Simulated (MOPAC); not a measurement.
**C3H7NSi (SMILES C=C1[SiH2]N1C): PM6**

What is the vertical ionisation energy of C3H7NSi at PM6? 

Program for the calculation: MOPAC 23.2.5.

8 further runs of the same task are left out: 2 that didn't finish, 6 set aside as unsound or not needed.

### 1 Starting point

The species is C3H7NSi (12 atoms), meant as a singlet with charge 0. SMILES: `C=C1[SiH2]N1C`. The shape was relaxed beforehand at PM6.

Bond lengths: C1–C2 1.327 Å, C2–Si3 1.835 Å, C2–N4 1.473 Å, Si3–N4 1.691 Å, N4–C5 1.456 Å, C1–H6 1.078 Å, C1–H7 1.077 Å, Si3–H8 1.456 Å, Si3–H9 1.456 Å, C5–H10 1.106 Å, C5–H11 1.106 Å, C5–H12 1.103 Å. Some angles: C1–C2–Si3 168.5°, C1–C2–N4 131.1°, Si3–C2–N4 60.3°, C2–Si3–N4 49.2°, C2–N4–Si3 70.5°, C2–N4–C5 125.7°, Si3–N4–C5 163.8°, C2–C1–H6 124.1°, C2–C1–H7 122.3°, C2–Si3–H8 121.3°.

### 2 The harmonic vibrations at PM6

The input, calc.mop:

```
PM6 THERMO FORCE AUX(PRECISION=6) THREADS=1
PM6 frequencies

C      0.392267 1     0.819466 1     1.722637 1
C      0.087703 1    -0.201092 1     0.930982 1
Si    -0.334983 1    -1.805266 1     0.147625 1
N     -0.106073 1    -0.271547 1    -0.527858 1
C      0.007384 1     0.845590 1    -1.455428 1
H      0.553839 1     1.826654 1     1.375539 1
H      0.501458 1     0.709007 1     2.788708 1
H     -1.666031 1    -2.381196 1     0.272063 1
H      0.660117 1    -2.854690 1    -0.017778 1
H      1.017617 1     1.293777 1    -1.423420 1
H     -0.722535 1     1.641217 1    -1.217599 1
H     -0.183356 1     0.500347 1    -2.485581 1
```

Started as:

```bash
mopac calc.mop
```

calc.out:

```text
MOPAC v23.2.5
PM6 CALCULATION RESULTS
[...]
           Empirical Formula: C3 H7 N Si  =    12 atoms
      MOLECULAR POINT GROUP   :   Cs
[...]
 DIPOLE           X         Y         Z       TOTAL
 POINT-CHG.     1.843     0.080    -0.001     1.845
 HYBRID        -0.419    -0.929     0.001     1.019
 SUM            1.424    -0.849     0.000     1.658
          GRADIENT NORM =   0.13501
[...]
         ENERGY IS NOT MEANINGFULL. ZERO POINT ENERGY PRINTED
[...]
 FREQUENCY           -65.39         C  5 -- H 11         +32.8% (-99.9%)      0.2%
[...]
 FREQUENCY           218.83         N  4 -- C  5         +25.5% (188.5%)      0.0%
[...]
 FREQUENCY          2734.47         C  1 -- H  6         +81.4% ( 94.7%)     97.8%
[...]
 FREQUENCY          2744.45         C  1 -- H  7         +83.1% ( 95.3%)     97.9%
[...]
 FREQUENCY          2759.35         C  5 -- H 12         +39.5% ( 60.6%)     96.7%
[...]
 FREQUENCY          3062.32         C  1 -- C  2         +43.9% ( 92.0%)    100.0%
[...]
   TEMP. (K)   PARTITION FUNCTION   H.O.F.    ENTHALPY  HEAT CAPACITY ENTROPY
                                   KCAL/MOL   CAL/MOLE    CAL/K/MOL  CAL/K/MOL
 298.00  VIB.     0.2120D+02                  2443.0146    17.9127    14.2673
         ROT.     0.1262D+06                   888.2803     2.9808    26.3220
         INT.     0.2676D+07                  3331.2949    20.8935    40.5893
         TRA.     0.7600D+27                  1480.4672     4.9680    39.2377
         TOT.                       31.957    4811.7620    25.8615    79.8269
 200.00  VIB.     0.5757D+01                  1003.5149    11.4082     8.4960
         ROT.     0.6940D+05                   596.1613     2.9808    25.1333
[...]
           FORCE CONSTANT IN CARTESIAN COORDINATES (Millidynes/A)
    ATOM   CHEMICAL       X               Y               Z
   NUMBER   SYMBOL  FORCE CONSTANT  FORCE CONSTANT  FORCE CONSTANT
      1       C       33.536681        6.296991        1.808341
      2       C       36.201602        3.825557        1.108421
      3      Si        6.405302        5.446836        4.219799
      4       N        4.811339       12.975822        1.128012
      5       C        6.400990        7.636066        5.901383
      6       H        1.929479        3.006694        0.299069
      7       H        1.839513        3.122343        0.307948
      8       H        0.774573        0.487518        1.886885
      9       H        0.775081        0.484134        1.889761
     10       H        1.534193        1.002072        2.786950
[...]
 * JOB ENDED NORMALLY *
[...]
```

Run time: 0.14 s. Hardware: 1 thread of Intel Xeon 6975P-C (Granite Rapids), shared host.

### 3 The doublet cation: the energy at PM6

The input, run.mop:

```
PM6 UHF 1SCF DOUBLET DISP CHARGE=1 AUX(PRECISION=6) T=10M THREADS=1
PM6 energy

C      0.392267 +1     0.819466 +1     1.722637 +1
C      0.087703 +1    -0.201092 +1     0.930982 +1
Si    -0.334983 +1    -1.805266 +1     0.147625 +1
N     -0.106073 +1    -0.271547 +1    -0.527858 +1
C      0.007384 +1     0.845590 +1    -1.455428 +1
H      0.553839 +1     1.826654 +1     1.375539 +1
H      0.501458 +1     0.709007 +1     2.788708 +1
H     -1.666031 +1    -2.381196 +1     0.272063 +1
H      0.660117 +1    -2.854690 +1    -0.017778 +1
H      1.017617 +1     1.293777 +1    -1.423420 +1
H     -0.722535 +1     1.641217 +1    -1.217599 +1
H     -0.183356 +1     0.500347 +1    -2.485581 +1
```

Started as:

```bash
mopac run.mop
```

run.out:

```text
MOPAC v23.2.5
PM6 CALCULATION RESULTS
[...]
           Empirical Formula: C3 H7 N Si  =    12 atoms
      MOLECULAR POINT GROUP   :   Cs
[...]
     SCF FIELD WAS ACHIEVED
[...]
                              SUM =        208.48139 KCAL/MOL = FINAL HEAT OF FORMATION
          TOTAL ENERGY            =       -706.29822 EV
          ELECTRONIC ENERGY       =      -2642.31137 EV
          CORE-CORE REPULSION     =       1936.01316 EV
          COSMO AREA              =        137.29 SQUARE ANGSTROMS
          COSMO VOLUME            =        128.90 CUBIC ANGSTROMS
          IONIZATION POTENTIAL    =         15.301101 EV
          ALPHA SOMO LUMO (EV)    =        -15.301 -4.870
          BETA  SOMO LUMO (EV)    =        -15.550 -6.977
          NO. OF ALPHA ELECTRONS  =         14
          NO. OF BETA  ELECTRONS  =         13
          MOLECULAR WEIGHT        =         85.1805         POINT GROUP:  Cs
[...]
                             CARTESIAN COORDINATES
   1    C        0.392267000     0.819466000     1.722637000
   2    C        0.087703000    -0.201092000     0.930982000
   3   Si       -0.334983000    -1.805266000     0.147625000
   4    N       -0.106073000    -0.271547000    -0.527858000
   5    C        0.007384000     0.845590000    -1.455428000
   6    H        0.553839000     1.826654000     1.375539000
   7    H        0.501458000     0.709007000     2.788708000
   8    H       -1.666031000    -2.381196000     0.272063000
   9    H        0.660117000    -2.854690000    -0.017778000
  10    H        1.017617000     1.293777000    -1.423420000
  11    H       -0.722535000     1.641217000    -1.217599000
  12    H       -0.183356000     0.500347000    -2.485581000
[...]
              NET ATOMIC CHARGES AND DIPOLE CONTRIBUTIONS
  ATOM NO.   TYPE          CHARGE      No. of ELECS.   s-Pop       p-Pop       d-Pop
    1          C          -0.110346        4.1103     1.13843     2.97192
    2          C          -0.167176        4.1672     1.18567     2.98150
    3         Si           0.756476        3.2435     1.12115     1.43055     0.69182
    4          N          -0.103411        5.1034     1.53854     3.56487
    5          C          -0.377145        4.3771     1.09686     3.28028
    6          H           0.174862        0.8251     0.82514
    7          H           0.195072        0.8049     0.80493
    8          H           0.007851        0.9921     0.99215
    9          H           0.007854        0.9921     0.99215
   10          H           0.205985        0.7940     0.79402
   11          H           0.206203        0.7938     0.79380
   12          H           0.203776        0.7962     0.79622
 DIPOLE           X         Y         Z       TOTAL
 POINT-CHG.    -0.172    -0.793    -0.083     0.815
 HYBRID         0.255     1.450    -0.327     1.508
 SUM            0.083     0.657    -0.410     0.779
[...]
                    (S**2)  =    0.839252
[...]
 * JOB ENDED NORMALLY *
[...]
```

It took 0.04 s on 1 thread of Intel Xeon 6975P-C (Granite Rapids), shared host.

### 4 What came out

Level: PM6.

```
                                          quantity                 value
                     run 2, PM6: heat of formation         32.0 kcal/mol
            run 2, PM6: lowest harmonic wavenumber  65i cm⁻¹ (imaginary)
           run 2, PM6: highest harmonic wavenumber             3062 cm⁻¹
                      doublet cation: total energy          -25.95598 Eh
        doublet cation: HOMO energy (over α and β)             -15.30 eV
        doublet cation: LUMO energy (over α and β)              -6.98 eV
                 doublet cation: heat of formation        208.5 kcal/mol
                              doublet cation: ⟨S²⟩                 0.839
vertical ionisation energy (to the doublet cation)              7.655 eV
```

The vertical ionisation energy comes to 7.66 eV (177 kcal/mol). 1 mode is imaginary (lowest 65i cm⁻¹): a first-order saddle point.
